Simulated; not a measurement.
**Si, 8 atoms: phonons on a GPU**

Wanted: the phonons of Si in a cell of 8 atoms at the typed geometry; the run's time is noted too.

Program: an electronic-structure code early development. Level of theory: run time, phonons, PBE, NC. These are calculated values, not measurements.

### 1 The structure to begin with

It takes space group Fd-3m (No. 227, cubic). Conventional cell: a = 5.430 Å, b = 5.430 Å, c = 5.430 Å, α = 90.00°, β = 90.00°, γ = 90.00°. Si (site symmetry -43m) has 4 Si at 2.35 Å as nearest neighbours.

As a file:

```
Si
1.0
     5.43000    0.00000    0.00000
     0.00000    5.43000    0.00000
     0.00000    0.00000    5.43000
Si
8
Direct
  0.00000 0.00000 0.00000
  0.00000 0.50000 0.50000
  0.50000 0.00000 0.50000
  0.50000 0.50000 0.00000
  0.25000 0.25000 0.25000
  0.25000 0.75000 0.75000
  0.75000 0.25000 0.75000
  0.75000 0.75000 0.25000
```

### 2 Running it

File input.yaml:

```yaml
crystal:
  lattice:
    - [5.43, 0, 0]
    - [0, 5.43, 0]
    - [0, 0, 5.43]
  atoms:
    - { symbol: Si, position: [0.0, 0.0, 0.0] }
    - { symbol: Si, position: [0.0, 0.5, 0.5] }
    - { symbol: Si, position: [0.5, 0.0, 0.5] }
    - { symbol: Si, position: [0.5, 0.5, 0.0] }
    - { symbol: Si, position: [0.25, 0.25, 0.25] }
    - { symbol: Si, position: [0.25, 0.75, 0.75] }
    - { symbol: Si, position: [0.75, 0.25, 0.75] }
    - { symbol: Si, position: [0.75, 0.75, 0.25] }
kpoints:
  mp_grid: { grid: [2, 2, 2], shift: [0, 0, 0] }
hamiltonian:
  xc: pbe
  dispersion: none
  pseudopotentials: { kind: nc, accuracy: standard }
magnetization:
  spin_polarized: false
scf:
  occupations: { method: fixed }
phonons:
  qmesh: [2, 2, 2]
```

Launch:

```console
$ dft run input --backend cuda --devices 1 --threads 11 --events-out ev
```

Output is read from the event file ev (JSON lines; wall_s counts from the launch). Shown abridged and rounded, without the events on hardware, phases and memory, routine notices, empty fields, tables of k points and occupations, and bookkeeping fields. The stream was stored slimmed: long arrays are kept only as their count, sum of squares and largest size, and of events that repeat many times not all were kept.

ev:

```text
{"event":"step_started","wall_s":0.013,"data":{"kind":"phonons"}}
{"event":"phonons/supercell","wall_s":0.304,"data":{"supercell":1,"n_supercells":3,"n_cells":2,"vectors":[[1,0,0],[0,1,-1],[0,0,2]],"n_kpoints":4,"qpoints":[{"list":"mesh","iq":1,"q_frac":[0.0,0.0,0.0]},{"list":"mesh","iq":3,"q_frac":[0.0,-0.5,-0.5]}]}}
{"event":"scf_started","wall_s":0.314,"data":{"index":0,"role":"production"}}
{"event":"scf_iter","wall_s":0.541,"data":{"iter":1,"output_side_evaluated":false,"harris_foulkes_ev":-1842.027776,"e_count_term_ev":0.0,"delta":0.04818,"dr2_ev":6.935529,"dr2_onsite_gated":false,"dr2_pauli_tau_gated":false,"ethr_ev":0.01095,"mixer_reset":false}}
{"event":"scf_done","wall_s":1.158,"data":{"n_iterations":8,"n_hpsi":6875,"n_hpsi_bands":0,"free_energy_ev":-1840.475909,"lagrangian_ev":-1840.475909,"components":{"e_band":78.977951,"e_kinetic":673.785199,"e_local":-384.089504,"e_nonlocal":250.588494,"e_hartree":122.233194,"e_xc":-674.503107,"e_vxc":-705.772629,"e_exx":0.0,"e_hubbard":0.0,"e_vhub":0.0,"e_paw":0.0,"e_vpaw":0.0,"e_vtau":0.0,"e_constraint_dc":0.0,"e_ewald":-1828.490186,"e_disp":0.0,"e_smearing":0.0,"e_veff_alias":-5.002e-12,"e_penalty":0.0},"n_electrons":64.0,"fermi_energy_ev":6.284724,"magnetization_mub":0.0,"absolute_magnetization_mub":0.0,"n_hpsi_outside_levels":78,"missing_band_search":"none_missing","post_processed":false,"stopped_at_budget":false,"ns_held":false,"mixing_algorithm":"MSR1","scf_correction_max_component_ev_ang":0.0,"dielectric_reading":{"verdict":"not_negative","readings":[{"re":0.938171,"abs_im":0.05701,"n_memories":3},{"re":0.948749,"abs_im":0.0,"n_memories":4},{"re":0.879311,"abs_im":0.08305,"n_memories":5},{"re":0.900828,"abs_im":0.0,"n_memories":6}],"read_at":"this_close"}}}
{"event":"phonons/member_finished","wall_s":1.208,"data":{"member":0,"n_members":2,"order":2,"supercell":1,"forces_ev_per_ang":{"n":48,"squares":0.0,"largest":0.0},"lagrangian_ev":-1840.475909,"supercell_site_masses_amu":[28.085,28.085,28.085,28.085,28.085,28.085,28.085,28.085,28.085,28.085,28.085,28.085,28.085,28.085,28.085,28.085]}}
{"event":"phonons/member","wall_s":1.212,"data":{"member":1,"n_members":2,"order":2,"displacements":[{"site":0,"u_ang":[0.01,0.0,0.0]}],"supercell":1}}
{"event":"density_extrapolation","wall_s":1.225,"data":{"scheme":"follow_atoms","carried_as":"the_charge_alone","delta_rho_rms_e_ang3":0.04358,"sad_shift_rms_e_ang3":0.000529,"n_densities":0,"n_orbital_sets":0}}
{"event":"scf_started","wall_s":1.226,"data":{"index":1,"role":"production"}}
[... left out: 1 scf_done ...]
{"event":"phonons/member_finished","wall_s":2.493,"data":{"member":1,"n_members":2,"order":2,"displacements":[{"site":0,"u_ang":[0.01,0.0,0.0]}],"supercell":1,"forces_ev_per_ang":{"n":48,"squares":0.02942,"largest":0.139098},"lagrangian_ev":-1840.475214}}
{"event":"phonons/member","wall_s":2.493,"data":{"member":2,"n_members":2,"order":2,"displacements":[{"site":0,"u_ang":[0.0,0.01,0.0]}],"supercell":1}}
{"event":"density_extrapolation","wall_s":2.505,"data":{"scheme":"follow_atoms","carried_as":"the_charge_alone","delta_rho_rms_e_ang3":0.04358,"sad_shift_rms_e_ang3":0.0005293,"n_densities":0,"n_orbital_sets":0}}
[... left out: 1 scf_started, 1 scf_done ...]
{"event":"phonons/member_finished","wall_s":3.192,"data":{"member":2,"n_members":2,"order":2,"displacements":[{"site":0,"u_ang":[0.0,0.01,0.0]}],"supercell":1,"forces_ev_per_ang":{"n":48,"squares":0.02786,"largest":0.135398},"lagrangian_ev":-1840.475232}}
{"event":"phonons/qpoint_finished","wall_s":3.194,"data":{"list":"mesh","iq":1,"n_q":4,"record":{"q_frac":[0.0,0.0,0.0],"star_multiplicity":1,"omega_inv_cm":[-6.992e-06,3.028e-06,5.798e-06,118.905043,118.905043,118.905043,118.905043,118.905043,118.905043,403.89031,403.89031,403.89031,403.89031,403.89031,403.89031,460.559154,460.559154,460.559154,460.559154,460.559154,460.559154,528.176919,528.176919,528.176919],"hermiticity_residual_rel":0.0,"symmetrization_residual_rel":1.017e-05},"record_obeys_acoustic_sum_rule":true,"force_constants_at_q":{"obeys_acoustic_sum_rule":true,"re_ev_ang2":{"n":576,"squares":7085.787107,"largest":13.655258},"im_ev_ang2":{"n":576,"squares":0.0,"largest":0.0}}}}
{"event":"phonons/qpoint_finished","wall_s":3.194,"data":{"list":"mesh","iq":3,"n_q":4,"record":{"q_frac":[0.0,-0.5,-0.5],"star_multiplicity":3,"omega_inv_cm":[134.521941,134.521941,134.521941,134.521941,201.651367,201.651367,201.651367,201.651367,285.852275,285.852275,285.852275,285.852275,425.768032,425.768032,425.768032,425.768032,479.231027,479.231027,479.231027,479.231027,492.74779,492.74779,492.74779,492.74779],"hermiticity_residual_rel":0.0,"symmetrization_residual_rel":0.0},"record_obeys_acoustic_sum_rule":true,"force_constants_at_q":{"obeys_acoustic_sum_rule":true,"re_ev_ang2":{"n":576,"squares":6537.232346,"largest":14.164416},"im_ev_ang2":{"n":576,"squares":0.0,"largest":0.0}}}}
{"event":"phonons/supercell","wall_s":3.195,"data":{"supercell":2,"n_supercells":3,"n_cells":2,"vectors":[[1,0,0],[0,1,0],[0,0,2]],"n_kpoints":3,"qpoints":[{"list":"mesh","iq":2,"q_frac":[0.0,0.0,-0.5]}]}}
[... left out: 1 scf_started, 1 scf_done ...]
{"event":"phonons/member_finished","wall_s":4.100,"data":{"member":0,"n_members":2,"order":2,"supercell":2,"forces_ev_per_ang":{"n":48,"squares":0.0,"largest":0.0},"lagrangian_ev":-1840.475909,"supercell_site_masses_amu":[28.085,28.085,28.085,28.085,28.085,28.085,28.085,28.085,28.085,28.085,28.085,28.085,28.085,28.085,28.085,28.085]}}
{"event":"phonons/member","wall_s":4.101,"data":{"member":1,"n_members":2,"order":2,"displacements":[{"site":0,"u_ang":[0.01,0.0,0.0]}],"supercell":2}}
[... left out: 1 density_extrapolation, 1 scf_started, 1 scf_done ...]
{"event":"phonons/member_finished","wall_s":5.218,"data":{"member":1,"n_members":2,"order":2,"displacements":[{"site":0,"u_ang":[0.01,0.0,0.0]}],"supercell":2,"forces_ev_per_ang":{"n":48,"squares":0.02797,"largest":0.135534},"lagrangian_ev":-1840.475231}}
{"event":"phonons/member","wall_s":5.218,"data":{"member":2,"n_members":2,"order":2,"displacements":[{"site":0,"u_ang":[0.0,0.0,0.01]}],"supercell":2}}
[... left out: 1 density_extrapolation, 1 scf_started, 1 scf_done ...]
{"event":"phonons/member_finished","wall_s":5.838,"data":{"member":2,"n_members":2,"order":2,"displacements":[{"site":0,"u_ang":[0.0,0.0,0.01]}],"supercell":2,"forces_ev_per_ang":{"n":48,"squares":0.02925,"largest":0.138583},"lagrangian_ev":-1840.475216}}
{"event":"phonons/qpoint_finished","wall_s":5.838,"data":{"list":"mesh","iq":2,"n_q":4,"record":{"q_frac":[0.0,0.0,-0.5],"star_multiplicity":3,"omega_inv_cm":[126.525839,126.525839,126.525839,126.525839,211.50431,211.50431,211.50431,211.50431,241.278615,241.278615,355.886245,355.886245,355.886245,355.886245,467.628774,467.628774,467.628774,467.628774,482.646527,482.646527,482.646527,482.646527,500.270736,500.270736],"hermiticity_residual_rel":0.0,"symmetrization_residual_rel":0.0},"record_obeys_acoustic_sum_rule":true,"force_constants_at_q":{"obeys_acoustic_sum_rule":true,"re_ev_ang2":{"n":576,"squares":6544.862185,"largest":14.061145},"im_ev_ang2":{"n":576,"squares":0.0,"largest":0.0}}}}
{"event":"phonons/supercell","wall_s":5.839,"data":{"supercell":3,"n_supercells":3,"n_cells":2,"vectors":[[0,1,-1],[-1,1,0],[0,0,2]],"n_kpoints":2,"qpoints":[{"list":"mesh","iq":4,"q_frac":[-0.5,-0.5,-0.5]}]}}
[... left out: 1 scf_started, 1 scf_done ...]
{"event":"phonons/member_finished","wall_s":6.546,"data":{"member":0,"n_members":1,"order":2,"supercell":3,"forces_ev_per_ang":{"n":48,"squares":0.0,"largest":0.0},"lagrangian_ev":-1840.475909,"supercell_site_masses_amu":[28.085,28.085,28.085,28.085,28.085,28.085,28.085,28.085,28.085,28.085,28.085,28.085,28.085,28.085,28.085,28.085]}}
{"event":"phonons/member","wall_s":6.546,"data":{"member":1,"n_members":1,"order":2,"displacements":[{"site":0,"u_ang":[0.01,0.0,0.0]}],"supercell":3}}
{"event":"density_extrapolation","wall_s":6.560,"data":{"scheme":"follow_atoms","carried_as":"the_charge_alone","delta_rho_rms_e_ang3":0.04358,"sad_shift_rms_e_ang3":0.0005293,"n_densities":0,"n_orbital_sets":0}}
{"event":"scf_started","wall_s":6.561,"data":{"index":7,"role":"production"}}
[... left out: 1 scf_iter ...]
{"event":"scf_done","wall_s":7.524,"data":{"n_iterations":7,"n_hpsi":4463,"n_hpsi_bands":0,"free_energy_ev":-1840.475216,"lagrangian_ev":-1840.475216,"components":{"e_band":78.977392,"e_kinetic":673.785664,"e_local":-384.092902,"e_nonlocal":250.588881,"e_hartree":122.234192,"e_xc":-674.503125,"e_vxc":-705.772635,"e_exx":0.0,"e_hubbard":0.0,"e_vhub":0.0,"e_paw":0.0,"e_vpaw":0.0,"e_vtau":0.0,"e_constraint_dc":0.0,"e_ewald":-1828.487925,"e_disp":0.0,"e_smearing":0.0,"e_veff_alias":0.0,"e_penalty":0.0},"n_electrons":64.0,"fermi_energy_ev":6.290847,"magnetization_mub":0.0,"absolute_magnetization_mub":0.0,"n_hpsi_outside_levels":60,"missing_band_search":"none_missing","post_processed":false,"stopped_at_budget":false,"ns_held":false,"mixing_algorithm":"MSR1","scf_correction_max_component_ev_ang":1.016e-05,"dielectric_reading":{"verdict":"not_negative","readings":[{"re":1.198837,"abs_im":0.0,"n_memories":2},{"re":1.057144,"abs_im":0.0,"n_memories":3},{"re":1.050937,"abs_im":0.02536,"n_memories":4},{"re":0.998902,"abs_im":0.0,"n_memories":5}],"read_at":"this_close"}}}
{"event":"phonons/member_finished","wall_s":7.540,"data":{"member":1,"n_members":1,"order":2,"displacements":[{"site":0,"u_ang":[0.01,0.0,0.0]}],"supercell":3,"forces_ev_per_ang":{"n":48,"squares":0.02959,"largest":0.13864},"lagrangian_ev":-1840.475216}}
{"event":"phonons/qpoint_finished","wall_s":7.541,"data":{"list":"mesh","iq":4,"n_q":4,"record":{"q_frac":[-0.5,-0.5,-0.5],"star_multiplicity":1,"omega_inv_cm":[98.080291,98.080291,98.080291,98.080291,98.080291,98.080291,98.080291,98.080291,384.332378,384.332378,384.332378,384.332378,409.23631,409.23631,409.23631,409.23631,491.500651,491.500651,491.500651,491.500651,491.500651,491.500651,491.500651,491.500651],"hermiticity_residual_rel":0.0,"symmetrization_residual_rel":0.0},"record_obeys_acoustic_sum_rule":true,"force_constants_at_q":{"obeys_acoustic_sum_rule":true,"re_ev_ang2":{"n":576,"squares":7115.359785,"largest":14.073059},"im_ev_ang2":{"n":576,"squares":0.0,"largest":0.0}}}}
{"event":"phonons/summary","wall_s":7.550,"data":{"n_members":5,"site_masses_amu":[28.085,28.085,28.085,28.085,28.085,28.085,28.085,28.085],"asr_residual_pre_ev_ang2":4.559e-05,"asr_row_sums_pre_ev_ang2":{"n":576,"squares":3.285e-07,"largest":4.559e-05},"asr_residual_post_ev_ang2":0.0,"symmetrization_residual_ev_ang2":2.85e-05,"gamma_omega_inv_cm":[-8.067e-06,3.077e-06,5.153e-06,118.905043,118.905043,118.905043,118.905043,118.905043,118.905043,403.89031,403.89031,403.89031,403.89031,403.89031,403.89031,460.559154,460.559154,460.559154,460.559154,460.559154,460.559154,528.176919,528.176919,528.176919],"symmetry_images":{"asked":"auto","taken":"strict","settled_by":"no_image_strict_refuses","force_asymmetry_not_read_because":"no_such_operation"},"supercells":[{"n_cells":2,"vectors":[[1,0,0],[0,1,-1],[0,0,2]],"n_members":2,"amplitude_ang":0.01,"free_energy_ev":-1840.475909,"zone_centre_difference_ev_ang2":0.0,"asr_residual_pre_ev_ang2":3.076e-05,"symmetrization_residual_ev_ang2":2.329e-05,"symmetry_images":{"asked":"auto","taken":"strict","settled_by":"no_image_strict_refuses","force_asymmetry_not_read_because":"no_such_operation"}},{"n_cells":2,"vectors":[[1,0,0],[0,1,0],[0,0,2]],"n_members":2,"amplitude_ang":0.01,"free_energy_ev":-1840.475909,"zone_centre_difference_ev_ang2":0.0001128,"asr_residual_pre_ev_ang2":4.559e-05,"symmetrization_residual_ev_ang2":2.85e-05,"symmetry_images":{"asked":"auto","taken":"strict","settled_by":"no_image_strict_refuses","force_asymmetry_not_read_because":"no_such_operation"}},{"n_cells":2,"vectors":[[0,1,-1],[-1,1,0],[0,0,2]],"n_members":1,"amplitude_ang":0.01,"free_energy_ev":-1840.475909,"zone_centre_difference_ev_ang2":0.0002944,"asr_residual_pre_ev_ang2":3.848e-05,"symmetrization_residual_ev_ang2":0.0,"symmetry_images":{"asked":"auto","taken":"loose","settled_by":"force_asymmetry_read","core_correction_force_asymmetry_max_ev_ang":0.0,"core_correction_force_asymmetry_sum_ev_ang":1.98e-13}}]}}
{"event":"finished","wall_s":7.554,"data":{"n_iterations":8,"converged":true,"free_energy_ev":-1840.475909,"memory":{"peak_rss_gib":1.553223},"forces_ev_ang":[[0.0,0.0,0.0],[0.0,0.0,0.0],[0.0,0.0,0.0],[0.0,0.0,0.0],[0.0,0.0,0.0],[0.0,0.0,0.0],[0.0,0.0,0.0],[0.0,0.0,0.0],[0.0,0.0,0.0],[0.0,0.0,0.0],[0.0,0.0,0.0],[0.0,0.0,0.0],[0.0,0.0,0.0],[0.0,0.0,0.0],[0.0,0.0,0.0],[0.0,0.0,0.0]]}}
{"event":"device_alloc_peak","wall_s":7.582,"data":{"alloc_peak_gib":[3.307353]}}
{"event":"step_finished","wall_s":7.582,"data":{"kind":"phonons"}}
```

Run time: 8.5 s. Hardware: 1 × NVIDIA GB300 with 11 threads of Arm Neoverse V2 (Grace), shared host; peak host memory 1.6 GiB. Peak allocation on the GPU: 3.3 GiB.

### 3 What the events give

Where the time went, from the events:

| stage | seconds | share (%) |
| --- | --- | --- |
| start-up | 0.31 | 4 |
| first SCF | 0.84 | 11 |
| all after it | 6.4 | 85 |

Frequencies in cm⁻¹ (negative: imaginary), by wave vector in fractions of the reciprocal vectors:

- q = (0.000, 0.000, 0.000): 0, 0, 0, 119, 119, 119, 119, 119, 119, 404, 404, 404, 404, 404, 404, 461, 461, 461, 461, 461, 461, 528, 528, 528
- q = (0.000, -0.500, -0.500): 135, 135, 135, 135, 202, 202, 202, 202, 286, 286, 286, 286, 426, 426, 426, 426, 479, 479, 479, 479, 493, 493, 493, 493
- q = (0.000, 0.000, -0.500): 127, 127, 127, 127, 212, 212, 212, 212, 241, 241, 356, 356, 356, 356, 468, 468, 468, 468, 483, 483, 483, 483, 500, 500
- q = (-0.500, -0.500, -0.500): 98, 98, 98, 98, 98, 98, 98, 98, 384, 384, 384, 384, 409, 409, 409, 409, 492, 492, 492, 492, 492, 492, 492, 492

### 4 Results

| quantity | value |
| --- | --- |
| electrons solved for (cell of the last SCF) | 64 |
| SCF passes in all | 59 |
| largest force | 0.000 eV/Å |
| highest frequency | 528 cm⁻¹ |
| imaginary modes (beyond 5i cm⁻¹) | 0 |
| wall time | 8.5 s (1 × NVIDIA GB300 with 11 threads of Arm Neoverse V2 (Grace), shared host) |

**Reading.** Of the time up to the last event, 85 % went to the work after the first SCF. No mode at the 4 wave vectors listed is imaginary; the highest lies at 528 cm⁻¹. With sampling this coarse (it equals a supercell 11 Å thick at its thinnest) the numbers aren't converged for the crystal.
